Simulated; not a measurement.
# ThB6 (CaB6 type): the equilibrium volume, part 2 of 2

At what volume is ThB6 (CaB6 type) free of pressure?

DFT PBEsol, scalar-relativistic, plane waves, PAW. The steps go on from the part before.

### Step 6. The same volume on a finer mesh, atoms relaxed

Input file input.yaml:

```yaml
crystal:
  lattice:
    - [4.0851024175, 0.0, 0.0]
    - [0.0, 4.0851024175, 0.0]
    - [0.0, 0.0, 4.0851024175]
  atoms:
    - { symbol: Th, position: [0.0, 0.0, 0.0] }
    - { symbol: B, position: [0.1972698521, 0.5, 0.5] }
    - { symbol: B, position: [0.8027301479, 0.5, 0.5] }
    - { symbol: B, position: [0.5, 0.5, 0.1972698521] }
    - { symbol: B, position: [0.5, 0.5, 0.8027301479] }
    - { symbol: B, position: [0.5, 0.1972698521, 0.5] }
    - { symbol: B, position: [0.5, 0.8027301479, 0.5] }
basis:
  ecutwfc: 420
  ecutrho_ratio: 4
kpoints:
  mp_grid: { grid: [6, 6, 6] }
hamiltonian:
  xc: pbesol
scf:
  occupations: { method: gaussian, width: 0.05 }
output:
  forces: true
  stress: true
  eigenvalues: true
relax:
  f_tol: 0.01
  max_steps: 40
```

On the command line:

```sh
$ dft run input.yaml --threads 8 --pin off --max-ram 12288MiB --backend cpu --events-out ev --progress --plain --runs-dir out
```

Output, cut to the lines that bear on the results:

```text
Warning: output.stress: scf.convergence.dr2_threshold = 1e-7 eV (the SCF's general default) is looser than the 7e-10 eV advised for a printed stress (1e-10 eV for each atom of the cell: 7). What an SCF threshold leaves in a stress goes as its square root, and in the free energy as the [...]
Warning: RAYON_NUM_THREADS=8 ignored (pool sized by the plan → 8); use --threads N
[...]
Pseudopotentials: kind: paw
Pseudopotential: Th, paw, valence charge 12, recommended cutoff 420 eV (normal), Th.paw
Pseudopotential: B, paw, valence charge 3, recommended cutoff 420 eV (normal), B.paw
Functional definition: PBEsol
[...]
Crystal: 7 atoms, lattice volume = 68.172 Å³
Basis set: ecut = 420 eV, 1357 PW (Γ), exchange–correlation on 60×60×60 points (8 copies of the dense FFT grid, shifted against one another)
Bands: 22, of which v1, the nominal top of the filled ones, is band 15 counted from 1 (14 counted from 0)
Symmetry: 48 space group operations
Space group: Pm-3m (ITA 221), of the structure as read, at distance tolerance 4.1e-5 Å
k-points: 20 of 216
[...]
  atom   6  B     -0.00000000    -0.00841987    -0.00000000
  atom   7  B      0.00000000     0.00841987     0.00000000
[...]
--- Stress (GPa, compression-positive) ---
       -0.023486      -0.000000       0.000000
        0.000000      -0.023486       0.000000
        0.000000       0.000000      -0.023486
  P = ⅓ Tr σ = -0.0235 GPa (-0.235 kbar)
--- Band table (eV; the first three rows and the last of 20) ---
[... band rows left out ...]
[...]
--- Relaxed structure (2 steps of the walk, 2 accepted, 0 SCFs on fresh bases) ---
  F+E_penalty+E_count = -13975.58199952 eV   max|allowed force component| = 8.420e-3 eV/Å
  atoms:
    - { symbol: Th, position: [4.739355614968087e-22, 9.478711229936213e-22, -8.769569542706795e-39] }
    - { symbol: B, position: [0.19724372257975578, 0.49999999999999994, 0.49999999999999994] }
    - { symbol: B, position: [0.8027562774202441, 0.49999999999999994, 0.49999999999999994] }
    - { symbol: B, position: [0.49999999999999994, 0.49999999999999994, 0.19724372257975578] }
    - { symbol: B, position: [0.49999999999999994, 0.49999999999999994, 0.8027562774202441] }
    - { symbol: B, position: [0.49999999999999994, 0.19724372257975578, 0.49999999999999994] }
    - { symbol: B, position: [0.49999999999999994, 0.8027562774202441, 0.49999999999999994] }
```

Run time: 1.4 s. Hardware: 8 threads of an Arm CPU, shared host; peak memory 0.41 GiB.

The steps of the relaxation:

```csv
step,energy from step 1 (meV/atom),largest force component (eV/Å)
1,0.0,0.016
2,0.0,0.008
```

Step 1 is the start.

In short: volume 9.739 Å³/atom, pressure -0.02 GPa, no gap.

### Step 7. Next volume: 9.700 Å³/atom, atoms relaxed

Input file input.yaml:

```yaml
crystal:
  lattice:
    - [4.0796483357, 0.0, 0.0]
    - [0.0, 4.0796483357, 0.0]
    - [0.0, 0.0, 4.0796483357]
  atoms:
    - { symbol: Th, position: [0.0, 0.0, 0.0] }
    - { symbol: B, position: [0.1972437226, 0.5, 0.5] }
    - { symbol: B, position: [0.8027562774, 0.5, 0.5] }
    - { symbol: B, position: [0.5, 0.5, 0.1972437226] }
    - { symbol: B, position: [0.5, 0.5, 0.8027562774] }
    - { symbol: B, position: [0.5, 0.1972437226, 0.5] }
    - { symbol: B, position: [0.5, 0.8027562774, 0.5] }
basis:
  ecutwfc: 420
  ecutrho_ratio: 4
kpoints:
  mp_grid: { grid: [6, 6, 6] }
hamiltonian:
  xc: pbesol
scf:
  occupations: { method: gaussian, width: 0.05 }
output:
  forces: true
  stress: true
  eigenvalues: true
relax:
  f_tol: 0.01
  max_steps: 40
```

On the command line:

```sh
$ dft run input.yaml --threads 8 --pin off --max-ram 12288MiB --backend cpu --events-out ev --progress --plain --runs-dir out
```

Output, cut to the lines that bear on the results:

```text
Warning: output.stress: scf.convergence.dr2_threshold = 1e-7 eV (the SCF's general default) is looser than the 7e-10 eV advised for a printed stress (1e-10 eV for each atom of the cell: 7). What an SCF threshold leaves in a stress goes as its square root, and in the free energy as the [...]
Warning: RAYON_NUM_THREADS=8 ignored (pool sized by the plan → 8); use --threads N
[...]
[... 4 set-up lines as earlier in the session ...]
[...]
Crystal: 7 atoms, lattice volume = 67.900 Å³
Basis set: ecut = 420 eV, 1357 PW (Γ), exchange–correlation on 60×60×60 points (8 copies of the dense FFT grid, shifted against one another)
Bands: 22, of which v1, the nominal top of the filled ones, is band 15 counted from 1 (14 counted from 0)
[... 2 set-up lines as earlier in the session ...]
k-points: 20 of 216
[...]
  atom   3  B     -0.00004108    -0.00000000     0.00000000
  atom   4  B      0.00000000    -0.00000000     0.00004108
  atom   5  B      0.00000000     0.00000000    -0.00004108
  atom   6  B     -0.00000000     0.00004108     0.00000000
  atom   7  B      0.00000000    -0.00004108     0.00000000
[...]
--- Stress (GPa, compression-positive) ---
        0.796569       0.000000       0.000000
       -0.000000       0.796569      -0.000000
        0.000000       0.000000       0.796569
  P = ⅓ Tr σ = 0.7966 GPa (7.966 kbar)
--- Band table (eV; the first three rows and the last of 20) ---
[... band rows left out ...]
[...]
--- Relaxed structure (3 steps of the walk, 3 accepted, 0 SCFs on fresh bases) ---
  F+E_penalty+E_count = -13975.58133184 eV   max|allowed force component| = 4.108e-5 eV/Å
  atoms:
    - { symbol: Th, position: [3.7965533275366014e-21, 2.847414995651994e-21, -4.2712211973603825e-35] }
    - { symbol: B, position: [0.19717741548234316, 0.5, 0.5] }
    - { symbol: B, position: [0.802822584517657, 0.5, 0.5] }
    - { symbol: B, position: [0.5, 0.5, 0.19717741548234316] }
    - { symbol: B, position: [0.5, 0.5, 0.802822584517657] }
    - { symbol: B, position: [0.5, 0.19717741548234316, 0.5] }
    - { symbol: B, position: [0.5, 0.802822584517657, 0.5] }
```

Run time: 1.1 s. Hardware: 8 threads of an Arm CPU, shared host; peak memory 0.42 GiB.

Step by step:

```csv
step,energy from step 1 (meV/atom),largest force component (eV/Å)
1,0.0,0.019
2,0.0,0.010
3,0.0,0.000
```

Step 1 is the start. The run keeps the 48 symmetry operations that it found, so it can't reach a distortion that breaks them.

This gives: volume 9.700 Å³/atom, pressure 0.80 GPa, a metal on this mesh.

### Step 8. Next volume: 9.738 Å³/atom, atoms relaxed

Input file input.yaml:

```yaml
crystal:
  lattice:
    - [4.0849447359, 0.0, 0.0]
    - [0.0, 4.0849447359, 0.0]
    - [0.0, 0.0, 4.0849447359]
  atoms:
    - { symbol: Th, position: [0.0, 0.0, 0.0] }
    - { symbol: B, position: [0.1971774155, 0.5, 0.5] }
    - { symbol: B, position: [0.8028225845, 0.5, 0.5] }
    - { symbol: B, position: [0.5, 0.5, 0.1971774155] }
    - { symbol: B, position: [0.5, 0.5, 0.8028225845] }
    - { symbol: B, position: [0.5, 0.1971774155, 0.5] }
    - { symbol: B, position: [0.5, 0.8028225845, 0.5] }
basis:
  ecutwfc: 420
  ecutrho_ratio: 4
kpoints:
  mp_grid: { grid: [6, 6, 6] }
hamiltonian:
  xc: pbesol
scf:
  occupations: { method: gaussian, width: 0.05 }
output:
  forces: true
  stress: true
  eigenvalues: true
relax:
  f_tol: 0.01
  max_steps: 40
```

On the command line:

```sh
$ dft run input.yaml --threads 8 --pin off --max-ram 12288MiB --backend cpu --events-out ev --progress --plain --runs-dir out
```

Output, cut to the lines that bear on the results:

```text
Warning: output.stress: scf.convergence.dr2_threshold = 1e-7 eV (the SCF's general default) is looser than the 7e-10 eV advised for a printed stress (1e-10 eV for each atom of the cell: 7). What an SCF threshold leaves in a stress goes as its square root, and in the free energy as the [...]
Warning: RAYON_NUM_THREADS=8 ignored (pool sized by the plan → 8); use --threads N
[...]
[... 4 set-up lines as earlier in the session ...]
[...]
Crystal: 7 atoms, lattice volume = 68.165 Å³
Basis set: ecut = 420 eV, 1357 PW (Γ), exchange–correlation on 60×60×60 points (8 copies of the dense FFT grid, shifted against one another)
Bands: 22, of which v1, the nominal top of the filled ones, is band 15 counted from 1 (14 counted from 0)
[... 2 set-up lines as earlier in the session ...]
k-points: 20 of 216
[...]
  atom   6  B     -0.00000000     0.00564575     0.00000000
  atom   7  B      0.00000000    -0.00564575     0.00000000
[...]
--- Stress (GPa, compression-positive) ---
       -0.007505       0.000000       0.000000
        0.000000      -0.007505       0.000000
        0.000000       0.000000      -0.007505
  P = ⅓ Tr σ = -0.0075 GPa (-0.075 kbar)
--- Band table (eV; the first three rows and the last of 20) ---
[... band rows left out ...]
[...]
--- Relaxed structure (2 steps of the walk, 2 accepted, 0 SCFs on fresh bases) ---
  F+E_penalty+E_count = -13975.58201483 eV   max|allowed force component| = 5.646e-3 eV/Å
  atoms:
    - { symbol: Th, position: [9.479077114532396e-22, 4.739538557265821e-22, 4.7395385572658105e-22] }
    - { symbol: B, position: [0.19719489160628312, 0.5000000000000001, 0.5000000000000001] }
    - { symbol: B, position: [0.802805108393717, 0.5000000000000001, 0.5000000000000001] }
    - { symbol: B, position: [0.5000000000000001, 0.5000000000000001, 0.19719489160628312] }
    - { symbol: B, position: [0.5000000000000001, 0.5000000000000001, 0.802805108393717] }
    - { symbol: B, position: [0.5000000000000001, 0.19719489160628312, 0.5000000000000001] }
    - { symbol: B, position: [0.5000000000000001, 0.802805108393717, 0.5000000000000001] }
```

Wall time 0.8 s (8 threads of an Arm CPU, shared host); peak memory 0.42 GiB.

Relaxation path:

```csv
step,energy from step 1 (meV/atom),largest force component (eV/Å)
1,0.0,0.011
2,0.0,0.006
```

Step 1 is the start.

Read off: volume 9.738 Å³/atom, pressure -0.01 GPa, a metal on this mesh.

### Step 9. The way to zero pressure

```csv
step,level,mesh,relaxed,volume (Å³/atom),pressure (GPa)
2,PBEsol,4×4×4,nothing,10.724,-12.11
3,PBEsol,4×4×4,atoms,10.724,-16.56
4,PBEsol,4×4×4,atoms,10.187,-8.64
5,PBEsol,4×4×4,atoms,9.739,-0.24
6,PBEsol,6×6×6,atoms,9.739,-0.02
7,PBEsol,6×6×6,atoms,9.700,0.80
8,PBEsol,6×6×6,atoms,9.738,-0.01
```

How the cell compares, before and after:

| cell as typed | before | after | change |
| --- | --- | --- | --- |
| a (Å) | 4.218 | 4.085 | -3.2 % |
| b (Å) | 4.218 | 4.085 | -3.2 % |
| c (Å) | 4.218 | 4.085 | -3.2 % |
| volume (Å³/atom) | 10.724 | 9.738 | -9.2 % |
| shortest distance (Å) | 1.720 | 1.611 | -6.3 % |
| space group | Pm-3m | Pm-3m | same |

### Step 10. What came out

What follows sums up all 2 parts. Changes of volume or cell count from the first structure of part 1.

| quantity | value |
| --- | --- |
| volume | 9.738 Å³/atom |
| pressure | -0.01 GPa |
| conventional cell | a = 4.085 Å, b = 4.085 Å, c = 4.085 Å, α = 90.00°, β = 90.00°, γ = 90.00° |
| gap on the mesh | none (metal) |

In words: Over the 7 runs shown the cell moved from 10.72 to 9.74 Å³/atom, a change of -9.2 %, where the pressure is zero within 0.01 GPa. Spin–orbit coupling is left out, though the cell holds Th; in elements this heavy it can shift levels and gaps by tenths of an eV.
